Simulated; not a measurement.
# B2AsN (ordered alloy on zincblende lattice): from bands to localised orbitals, part 2 of 3

Where do the localised orbitals of B2AsN (ordered alloy on zincblende lattice) sit, how far are they spread, and how do the settings change that? Plan: PBE, anion s p, 6×6×4; PBE, anion s p, 4×4×4; PBE, anion s p, 8×8×6; PBE, anion p, 6×6×4; PBE, all s p, disentangled, 6×6×4; r2SCAN, anion s p, 6×6×4; r2SCAN, anion p, 6×6×4; HSE06, anion s p, 6×6×4; HSE06, anion p, 6×6×4 (level, trial orbitals, Wannier mesh).

Plane waves, PAW.

**5. PBE, anion p, 6×6×4**

input.yaml

```yaml
crystal:
  lattice:
    - [2.9886495489, 0.0, 0.0]
    - [0.0, 2.9886495489, 0.0]
    - [0.0, 0.0, 4.2744726806]
  atoms:
    - { symbol: "N", position: [0.0, 0.0, 0.0] }
    - { symbol: B, position: [0.0, 0.5, 0.8013540275] }
    - { symbol: As, position: [0.5, 0.5, 0.5] }
    - { symbol: B, position: [0.5, 0.0, 0.1986459725] }
kpoints:
  mp_grid: { grid: [6, 6, 6] }
  band_path:
    path:
      - [[0.0, 0.0, 0.0], [0.0, 0.5, 0.0], [0.5, 0.5, -4.092370977538e-34], [0.0, 0.0, 0.0], [-2.743562255481e-51, 0.0, 0.5], [-2.743562255481e-51, 0.5, 0.5], [0.5, 0.5, 0.5], [-2.743562255481e-51, 0.0, 0.5]]
      - [[0.0, 0.5, 0.0], [-2.743562255481e-51, 0.5, 0.5]]
      - [[0.5, 0.5, -4.092370977538e-34], [0.5, 0.5, 0.5]]
    npoints: 10
hamiltonian:
  xc: pbe
scf:
  occupations: { method: fermi_dirac, width: 0.02 }
  n_extra_bands: 6
output:
  forces: false
  stress: false
  eigenvalues: true
  wannier:
    kmesh: [6, 6, 4]
    projections: [{ species: "N", l: p, shell: 2 }]
    minimise: true
    write_hr: true
    conv_tol: 1.0e-08
    max_iter: 3000
  write_density: true
  write_potential: true
  elf: true
  volumetric_format: npy
```

Run with:

```
$ dft run input.yaml --threads 4 --pin off --max-ram 3686MiB --backend cpu --events-out ev --progress --plain --runs-dir out
```

What it wrote:

```text
Warning: RAYON_NUM_THREADS=4 ignored (pool sized by the plan → 4); use --threads N
scf.n_extra_bands = 6 over 13 filled bands (N_el = 26.0): the run solves 19 bands
Engine: dft, aarch64-unknown-linux-gnu
Pseudopotentials: kind: paw
Pseudopotential: N, paw, valence charge 5, recommended cutoff 420 eV (normal), N.paw
Pseudopotential: B, paw, valence charge 3, recommended cutoff 420 eV (normal), B.paw
Pseudopotential: As, paw, valence charge 15, recommended cutoff 420 eV (normal), As.paw
Functional definition: PBE
  parameter kappa = 0.804
  parameter beta = 0.06672455060314922
  exchange = pbe_x(kappa = kappa, mu = beta*pi^2/3)
  correlation = pbe_c(beta = beta)
Crystal: 4 atoms, lattice volume = 38.180 Å³
Basis set: ecut = 420 eV, 715 PW (Γ)
Bands: 19, of which v1, the nominal top of the filled ones, is band 13 counted from 1 (12 counted from 0)
Symmetry: 8 space group operations
Space group: P-4m2 (ITA 115), of the structure as read, at distance tolerance 3.4e-5 Å
k-points: 40 of 216 (time reversal used)
Non-local potential: N, projectors of the file, l = 0: 2, l = 1: 2, l = 2: 1
Non-local potential: B, projectors of the file, l = 0: 2, l = 1: 2, l = 2: 1
Non-local potential: As, projectors of the file, l = 0: 2, l = 1: 2, l = 2: 3, l = 3: 1
PAW form: soft (Blöchl's): semilocal exchange-correlation on the pseudo side does not see the compensation charge
PAW one-centre angular grid: N, 110 points (default); XC on 64 Gauss nodes
PAW one-centre angular grid: B, 110 points (default); XC on 64 Gauss nodes
PAW one-centre angular grid: As, 590 points (default); XC on 64 Gauss nodes
Initial density: superposition of atomic densities (neutral atoms: chi_scale 0, normalization atom), corrected by the library's trained network
Initial wavefunctions: pseudopotential atomic-orbital guess
Functional: x = pbe(κ = 0.804, μ = 0.2195149727645171), c = pbe(β = 0.06672455060314922)
SCF iter   1: F=—  HF=-5551.495939 eV  |F-HF|=—  |Δ(HF+E_count)|=         —  Δρ=6.66e-3  dr2=1.60e-2  ethr=1.77e-3  ⟨swp⟩=5.8  Hψ=3667  notcnv=0
preconditioner: auto → none  [insulator: Δε(μ)=0.327 eV  Ē_g=13.587 eV  σ=0.020 eV  W_gap=0.56  n_scr=6 (ndim 8)  ℏωp=24.0 eV  f_vac=0.000  D(μ)=0.28/eV (n_scr^D=0)  ε∞_Penn≈4.1]
SCF iter   2: F=—  HF=-5551.492048 eV  |F-HF|=—  |Δ(HF+E_count)|=   3.89e-3  Δρ=2.52e-3  dr2=1.82e-3  ethr=6.17e-5  ⟨swp⟩=2.5  Hψ=1377  notcnv=0  defer=61
SCF iter   3: F=—  HF=-5551.492092 eV  |F-HF|=—  |Δ(HF+E_count)|=   4.33e-5  Δρ=5.36e-4  dr2=6.10e-5  ethr=7.01e-6  ⟨swp⟩=2.7  Hψ=1337  notcnv=0  defer=61
SCF iter   4: F=—  HF=-5551.492116 eV  |F-HF|=—  |Δ(HF+E_count)|=   2.45e-5  Δρ=1.59e-4  dr2=5.26e-6  ethr=2.35e-7  ⟨swp⟩=2.0  Hψ=1220  notcnv=0  defer=61
SCF iter   5: F=—  HF=-5551.492120 eV  |F-HF|=—  |Δ(HF+E_count)|=   4.27e-6  Δρ=4.28e-5  dr2=3.70e-7  ethr=2.02e-8  ⟨swp⟩=2.0  Hψ=1218  notcnv=0  defer=61
SCF iter   6: F=-5551.492121 eV  HF=-5551.492121 eV  |F-HF|=4.82e-9  |Δ(HF+E_count)|=   4.64e-7  Δρ=4.64e-6  dr2=4.36e-9  ethr=3.85e-10  ⟨swp⟩=5.7  Hψ=2499  notcnv=0
SCF 1 converged in 6 iterations: F = -5551.492121 eV  dr2 = 4.36e-9
NSCF: frozen V_eff on 93 k-points
NSCF: frozen V_eff on 33 k-points
the Wannier pass solved 33 of the 144 points of its mesh, and has the states at the others by symmetry: states obtained by the crystal's operations at points that were solved too leave a residual of 3.86e-13 eV (read by the count's bands and the next), within 6.67e-6 eV
SCF converged after 6 iterations
Free energy (F): -5551.492121 eV
Harris-Foulkes:  -5551.492121 eV  (|F-HF|=4.82e-9)
Internal energy: -5551.491769 eV  (E = F + TS)
E sigma→0 (E₀):  -5551.491945 eV
Entropy (-TS):   -0.000352 eV (-0.088 meV/atom)
Fermi energy:    12.520681 eV
--- Per-component energies (eV) ---
  E_band       = -163.687258
  E_kinetic    = 332.409512
  E_local      = -1863.577083  (includes V_loc(G=0)·N_el)
  E_nonlocal   = -602.814468
  E_hartree    = 997.914972
  E_xc         = -204.083989
  E_vxc        = -232.825197  (∫ρ·V_xc dr)
  E_paw        = -2119.790112  (= ΣΔE_a)
  E_vpaw       = 207.289258  (= ΣTr[D̂ρ^β])
  E_aug_tail   = 0.000091  (compensation charges beyond the density's cutoff)
  E_ewald      = -2091.550692
  E_smearing   = -0.000352  (= −TS)
  E_closure    = -0.000000  (closes the sum)
  Σ components = -5551.492121   (vs F -5551.492121, Δ=0.00e0)
--- Band table (eV; the first three rows and the last of 40) ---
  k-point 0: bands = ["-23.3136", "-23.2559", "-23.2559", "-23.2498", "-23.2374", "-6.4361", "-1.2147", "2.7997", "6.2070", "6.2070", "11.1962", "12.4968", "12.5111", "12.5111", "15.3097", "16.5880", "16.6073", "16.6073", "19.4621"]
  k-point 1: bands = ["-23.3136", "-23.2559", "-23.2559", "-23.2498", "-23.2372", "-6.3136", "-1.7897", "3.5788", "6.2917", "6.2917", "10.4531", "12.0432", "12.0432", "12.8502", "15.4769", "16.5293", "17.2359", "17.2359", "19.8248"]
  k-point 2: bands = ["-23.3136", "-23.2561", "-23.2561", "-23.2498", "-23.2367", "-6.0115", "-2.7330", "5.1401", "6.4811", "6.4811", "9.0423", "11.2830", "11.2830", "13.2897", "15.4384", "17.1087", "18.4227", "18.4227", "20.1434"]
  k-point 39: bands = ["-23.2745", "-23.2691", "-23.2691", "-23.2468", "-23.2156", "-3.7751", "1.7461", "3.2985", "3.2985", "5.5673", "5.5673", "5.6613", "5.9059", "17.0420", "18.0309", "18.0309", "19.4286", "19.8729", "21.2664"]
Wannier search: line search 1 of at most 3000: gauge-dependent spread (as the search counts it) 0.2212351 Å², largest recent change 1.5e-2 Å² and fall left 8.7e-6 Å² against conv_tol 1.0e-8 Å², 0 stops escaped
```

Wall time 2.1 s (4 threads of Arm Neoverse V1, shared host); peak memory 0.34 GiB.

wannier.win names the bands that the functions span: combinations of 7-13 (counted from 1; 13 are filled). Combinations are drawn from entangled bands, so such a model needn't follow any one band.

The head of wannier.spreads.toml:

```toml
omega_i_ang2 = 7.534515416227126
omega_d_ang2 = 0.01856822362559174
omega_od_ang2 = 0.1759357520444479
omega_total_ang2 = 7.729019391897166
least_projectability = 0.6710696077536844
b_vectors_match_mmn = true
n_iter = 35
converged = true
rejected_fitted_steps = 1
```

The functions (centres in Å, on-site energies from the highest level of the last filled band):

```csv
n,x,y,z,spread (Å²),on-site (eV),nearest atoms,distance (Å)
1,0.183,0.000,0.083,2.648,-7.471,N1,0.20
2,-0.183,0.000,0.083,2.648,-7.471,N1,0.20
3,0.000,0.000,-0.163,2.433,-7.769,N1,0.16
```

The largest hoppings ⟨m, 0|H|n, R⟩, one of each Hermitian pair (signs follow the phases of the functions):

```csv
m,n,R,distance (Å),t (eV)
3,3,0 1 0,2.99,0.931
1,2,1 0 0,2.62,0.607
2,1,1 0 0,3.35,0.435
1,1,1 0 0,2.99,0.410
2,2,1 0 0,2.99,0.410
1,2,0 0 0,0.37,-0.297
3,3,1 0 0,2.99,-0.251
1,1,1 0 1,5.22,-0.226
```

Interpolated bands at the corners of the path, eV from the highest level of the last filled band:

```csv
point,e1,e2,e3
Γ,-8.04,-6.30,-6.30
X,-9.15,-6.46,-5.26
M,-9.70,-9.70,-6.14
Γ,-8.04,-6.30,-6.30
Z,-6.03,-5.92,-5.92
R,-10.96,-7.38,-5.20
A,-9.18,-9.18,-6.85
Z,-6.03,-5.92,-5.92
X,-9.15,-6.46,-5.26
R,-10.96,-7.38,-5.20
M,-9.70,-9.70,-6.14
A,-9.18,-9.18,-6.85
```

Along the path each interpolated band stays within 1.67, 2.18, 0.75 eV of the nearest computed level, from the lowest band up.

Misses of an eV or more mean that the model does not follow those bands.

**6. PBE, all s p, disentangled, 6×6×4**

input.yaml, as its differences from that of step 5:

```diff
@@ -22,3 +22,3 @@
   occupations: { method: fermi_dirac, width: 0.02 }
-  n_extra_bands: 6
+  n_extra_bands: 16
 output:
@@ -29,3 +29,9 @@
     kmesh: [6, 6, 4]
-    projections: [{ species: "N", l: p, shell: 2 }]
+    projections:
+      - { species: "N", l: s, shell: 2 }
+      - { species: "N", l: p, shell: 2 }
+      - { species: As, l: s, shell: 4 }
+      - { species: As, l: p, shell: 4 }
+      - { species: B, l: s, shell: 2 }
+      - { species: B, l: p, shell: 2 }
     minimise: true
@@ -34,5 +40,2 @@
     max_iter: 3000
-  write_density: true
-  write_potential: true
-  elf: true
-  volumetric_format: npy
+    disentanglement: { window: [-13.49, 28.51], frozen_window: [4.51, 14.01] }
```

Run with:

```
$ dft run input.yaml --threads 4 --pin off --max-ram 3686MiB --backend cpu --events-out ev --progress --plain --runs-dir out
```

What it wrote:

```text
Warning: RAYON_NUM_THREADS=4 ignored (pool sized by the plan → 4); use --threads N
scf.n_extra_bands = 16 over 13 filled bands (N_el = 26.0): the run solves 29 bands
Engine: dft, aarch64-unknown-linux-gnu
Pseudopotentials: kind: paw
Pseudopotential: N, paw, valence charge 5, recommended cutoff 420 eV (normal), N.paw
Pseudopotential: B, paw, valence charge 3, recommended cutoff 420 eV (normal), B.paw
Pseudopotential: As, paw, valence charge 15, recommended cutoff 420 eV (normal), As.paw
Functional definition: PBE
  parameter kappa = 0.804
  parameter beta = 0.06672455060314922
  exchange = pbe_x(kappa = kappa, mu = beta*pi^2/3)
  correlation = pbe_c(beta = beta)
Crystal: 4 atoms, lattice volume = 38.180 Å³
Basis set: ecut = 420 eV, 715 PW (Γ)
Bands: 29, of which v1, the nominal top of the filled ones, is band 13 counted from 1 (12 counted from 0)
Symmetry: 8 space group operations
Space group: P-4m2 (ITA 115), of the structure as read, at distance tolerance 3.4e-5 Å
k-points: 40 of 216 (time reversal used)
Non-local potential: N, projectors of the file, l = 0: 2, l = 1: 2, l = 2: 1
Non-local potential: B, projectors of the file, l = 0: 2, l = 1: 2, l = 2: 1
Non-local potential: As, projectors of the file, l = 0: 2, l = 1: 2, l = 2: 3, l = 3: 1
PAW form: soft (Blöchl's): semilocal exchange-correlation on the pseudo side does not see the compensation charge
PAW one-centre angular grid: N, 110 points (default); XC on 64 Gauss nodes
PAW one-centre angular grid: B, 110 points (default); XC on 64 Gauss nodes
PAW one-centre angular grid: As, 590 points (default); XC on 64 Gauss nodes
Initial density: superposition of atomic densities (neutral atoms: chi_scale 0, normalization atom), corrected by the library's trained network
Initial wavefunctions: pseudopotential atomic-orbital guess
Functional: x = pbe(κ = 0.804, μ = 0.2195149727645171), c = pbe(β = 0.06672455060314922)
SCF iter   1: F=—  HF=-5551.495990 eV  |F-HF|=—  |Δ(HF+E_count)|=         —  Δρ=6.67e-3  dr2=1.61e-2  ethr=1.77e-3  ⟨swp⟩=5.8  Hψ=5824  notcnv=0  defer=47
preconditioner: auto → none  [insulator: Δε(μ)=0.327 eV  Ē_g=20.240 eV  σ=0.020 eV  W_gap=0.56  n_scr=6 (ndim 8)  ℏωp=24.0 eV  f_vac=0.000  D(μ)=0.28/eV (n_scr^D=0)  ε∞_Penn≈2.4]
SCF iter   2: F=—  HF=-5551.492105 eV  |F-HF|=—  |Δ(HF+E_count)|=   3.88e-3  Δρ=2.61e-3  dr2=2.03e-3  ethr=6.19e-5  ⟨swp⟩=2.0  Hψ=1748  notcnv=0  defer=371
SCF iter   3: F=—  HF=-5551.492103 eV  |F-HF|=—  |Δ(HF+E_count)|=   2.45e-6  Δρ=5.12e-4  dr2=6.58e-5  ethr=7.83e-6  ⟨swp⟩=2.9  Hψ=1564  notcnv=0  defer=371
SCF iter   4: F=—  HF=-5551.492115 eV  |F-HF|=—  |Δ(HF+E_count)|=   1.24e-5  Δρ=1.56e-4  dr2=4.05e-6  ethr=2.53e-7  ⟨swp⟩=2.0  Hψ=1310  notcnv=0  defer=371
SCF iter   5: F=—  HF=-5551.492120 eV  |F-HF|=—  |Δ(HF+E_count)|=   5.37e-6  Δρ=3.85e-5  dr2=2.77e-7  ethr=1.56e-8  ⟨swp⟩=2.0  Hψ=1239  notcnv=0  defer=371
SCF iter   6: F=-5551.492121 eV  HF=-5551.492121 eV  |F-HF|=2.96e-9  |Δ(HF+E_count)|=   4.24e-7  Δρ=3.33e-6  dr2=2.50e-9  ethr=3.85e-10  ⟨swp⟩=6.5  Hψ=5120  notcnv=0
SCF 1 converged in 6 iterations: F = -5551.492121 eV  dr2 = 2.50e-9
NSCF: frozen V_eff on 93 k-points
NSCF: frozen V_eff on 33 k-points
the Wannier pass solved 33 of the 144 points of its mesh, and has the states at the others by symmetry: states obtained by the crystal's operations at points that were solved too leave a residual of 2.59e-13 eV (read by the count's bands and the next), within 6.67e-6 eV
SCF converged after 6 iterations
Free energy (F): -5551.492121 eV
Harris-Foulkes:  -5551.492121 eV  (|F-HF|=2.96e-9)
Internal energy: -5551.491769 eV  (E = F + TS)
E sigma→0 (E₀):  -5551.491945 eV
Entropy (-TS):   -0.000352 eV (-0.088 meV/atom)
Fermi energy:    12.520688 eV
--- Per-component energies (eV) ---
  E_band       = -163.687932
  E_kinetic    = 332.409533
  E_local      = -1863.577480  (includes V_loc(G=0)·N_el)
  E_nonlocal   = -602.814923
  E_hartree    = 997.915335
  E_xc         = -204.083994
  E_vxc        = -232.825202  (∫ρ·V_xc dr)
  E_paw        = -2119.789638  (= ΣΔE_a)
  E_vpaw       = 207.289285  (= ΣTr[D̂ρ^β])
  E_aug_tail   = 0.000091  (compensation charges beyond the density's cutoff)
  E_ewald      = -2091.550692
  E_smearing   = -0.000352  (= −TS)
  E_closure    = -0.000000  (closes the sum)
  Σ components = -5551.492121   (vs F -5551.492121, Δ=0.00e0)
--- Band table (eV; the first three rows and the last of 40) ---
  k-point 0: bands = ["-23.3137", "-23.2560", "-23.2560", "-23.2499", "-23.2374", "-6.4361", "-1.2147", "2.7997", "6.2070", "6.2070", "11.1962", "12.4968", "12.5111", "12.5111", "15.3097", "16.5880", "16.6073", "16.6073", "19.4621", "22.9255", "24.5902", "24.5902", "28.2219", "28.4020", "30.1531", "31.0657", "31.0657", "32.5998", "34.1849"]
  k-point 1: bands = ["-23.3137", "-23.2560", "-23.2560", "-23.2499", "-23.2372", "-6.3136", "-1.7897", "3.5788", "6.2917", "6.2917", "10.4531", "12.0432", "12.0432", "12.8502", "15.4769", "16.5293", "17.2359", "17.2359", "19.8248", "23.1043", "24.2320", "24.2320", "26.2009", "28.4706", "30.3641", "31.3015", "31.3015", "32.9011", "34.7469"]
  k-point 2: bands = ["-23.3137", "-23.2561", "-23.2561", "-23.2499", "-23.2368", "-6.0115", "-2.7330", "5.1402", "6.4811", "6.4811", "9.0423", "11.2830", "11.2830", "13.2897", "15.4384", "17.1088", "18.4227", "18.4227", "20.1434", "22.6961", "23.3907", "23.3907", "25.2277", "27.4406", "30.9908", "32.2117", "32.2117", "33.2314", "33.6377"]
  k-point 39: bands = ["-23.2746", "-23.2692", "-23.2692", "-23.2469", "-23.2156", "-3.7751", "1.7461", "3.2985", "3.2985", "5.5673", "5.5673", "5.6613", "5.9059", "17.0420", "18.0309", "18.0309", "19.4286", "19.8729", "21.2664", "21.7982", "21.7982", "26.0307", "26.0307", "26.1499", "30.5272", "32.7229", "33.3807", "37.3372", "37.3372"]
Wannier search: line search 1 of at most 3000: gauge-dependent spread (as the search counts it) 6.8983176 Å², largest recent change 2.7e0 Å² and fall left 7.9e-3 Å² against conv_tol 1.0e-8 Å², 0 stops escaped
```

It took 4.7 s on 4 threads of Arm Neoverse V1, shared host; peak memory 0.35 GiB.

wannier.win, as written (k points left out):

```
! dft wannier90 interface
! projections by site (counted from 0) and shell: 0 2S, 0 2P, 2 4S, 2 4P, 1 2S, 3 2S, 1 2P, 3 2P
! states of the run's bands (counted from 1): 1-25
num_bands = 25
num_wann  = 16
num_iter  = 2000
conv_tol = 1e-8
conv_window = 5
dis_win_min = -13.49
dis_win_max = 28.51
dis_froz_min = 4.51
dis_froz_max = 14.01
dis_num_iter = 10000
guiding_centres = true
write_hr = true

begin unit_cell_cart
Ang
  2.9886495489  0.0  0.0
  0.0  2.9886495489  0.0
  0.0  0.0  4.2744726806
end unit_cell_cart

begin atoms_frac
N  0.0  0.0  0.0
B  0.0  0.5  0.8013540275
As  0.5  0.5  0.5
B  0.5  0.0  0.1986459725
end atoms_frac

mp_grid = 6 6 4
```

The windows are typed on the program's own energy scale, on which the last band filled by count tops at 12.51 eV.

The head of wannier.spreads.toml:

```toml
omega_i_ang2 = 13.172900103423729
omega_d_ang2 = 0.04350413320071002
omega_od_ang2 = 2.174166004117139
omega_total_ang2 = 15.390570240741578
least_projectability = 0.6127226746855707
b_vectors_match_mmn = true
n_iter = 33
converged = true
rejected_fitted_steps = 1
dis_converged = true
dis_n_iter = 184
dis_n_moved = 0
dis_level_miss = 0.0026565027503589137
```

The functions (centres in Å, on-site energies from the highest level of the last filled band):

```csv
n,x,y,z,spread (Å²),on-site (eV),nearest atoms,distance (Å)
1,-0.295,0.000,-0.209,0.567,-4.570,N1,0.36
2,0.000,-0.295,0.209,0.567,-4.570,N1,0.36
3,0.295,0.000,-0.209,0.567,-4.570,N1,0.36
4,0.000,0.295,0.209,0.567,-4.570,N1,0.36
5,1.494,0.842,2.528,1.316,0.383,As3,0.76
6,2.146,1.494,1.746,1.316,0.383,As3,0.76
7,0.842,1.494,1.746,1.316,0.383,As3,0.76
8,1.494,2.146,2.528,1.316,0.383,As3,0.76
9,0.000,1.878,3.068,1.012,0.965,B2,0.52
10,1.110,0.000,1.206,1.012,0.965,B4,0.52
11,-0.492,1.494,3.710,0.953,0.666,B2,0.57
12,0.492,1.494,3.710,0.953,0.666,B2,0.57
13,0.000,1.110,3.068,1.012,0.965,B2,0.52
14,1.494,-0.492,0.565,0.953,0.666,B4,0.57
15,1.878,0.000,1.206,1.012,0.965,B4,0.52
16,1.494,0.492,0.565,0.953,0.666,B4,0.57
```

The largest hoppings ⟨m, 0|H|n, R⟩, one of each Hermitian pair (moduli):

```csv
m,n,R,distance (Å),|t| (eV)
2,4,0 0 0,0.59,3.122
1,3,0 0 0,0.59,3.122
1,2,0 0 0,0.59,3.000
2,3,0 0 0,0.59,3.000
1,4,0 0 0,0.59,3.000
3,4,0 0 0,0.59,3.000
5,13,1 0 0,1.61,2.912
7,10,0 1 0,1.61,2.912
6,15,0 0 0,1.61,2.912
5,13,0 0 0,1.61,2.912
6,15,0 1 0,1.61,2.912
8,9,0 0 0,1.61,2.912
8,9,1 0 0,1.61,2.912
7,10,0 0 0,1.61,2.912
```

Interpolated bands at the corners of the path, eV from the highest level of the last filled band (the lowest 8 left out):

```csv
point,e9,e10,e11,e12,e13,e14,e15,e16
Γ,0.00,2.85,4.10,4.10,4.15,7.98,12.08,12.08
X,3.34,4.39,5.10,7.16,7.77,7.78,10.33,10.63
M,1.12,1.29,2.59,2.59,9.89,9.89,10.05,14.66
Γ,0.00,2.85,4.10,4.10,4.15,7.98,12.08,12.08
Z,0.98,2.90,6.12,6.57,6.57,9.42,10.34,10.34
R,1.62,4.72,5.77,5.95,6.03,6.55,9.51,12.51
A,5.64,5.64,6.92,7.36,7.39,8.76,9.75,9.75
Z,0.98,2.90,6.12,6.57,6.57,9.42,10.34,10.34
X,3.34,4.39,5.10,7.16,7.77,7.78,10.33,10.63
R,1.62,4.72,5.77,5.95,6.03,6.55,9.51,12.51
M,1.12,1.29,2.59,2.59,9.89,9.89,10.05,14.66
A,5.64,5.64,6.92,7.36,7.39,8.76,9.75,9.75
```

Along the path each interpolated band stays within 0.01, 0.02, 0.01, 0.01, 0.02, 0.02, 0.02, 0.02, 0.20, 0.84, 0.61, 1.39 and so on, 1.28 at most for the rest, eV of the nearest computed level, from the lowest band up; bands outside the frozen window needn't match, and between the mesh's points a coarse mesh lets the others stray too.

Misses of an eV or more mean that the model does not follow those bands.

(Part 2 of 3 ends here.)
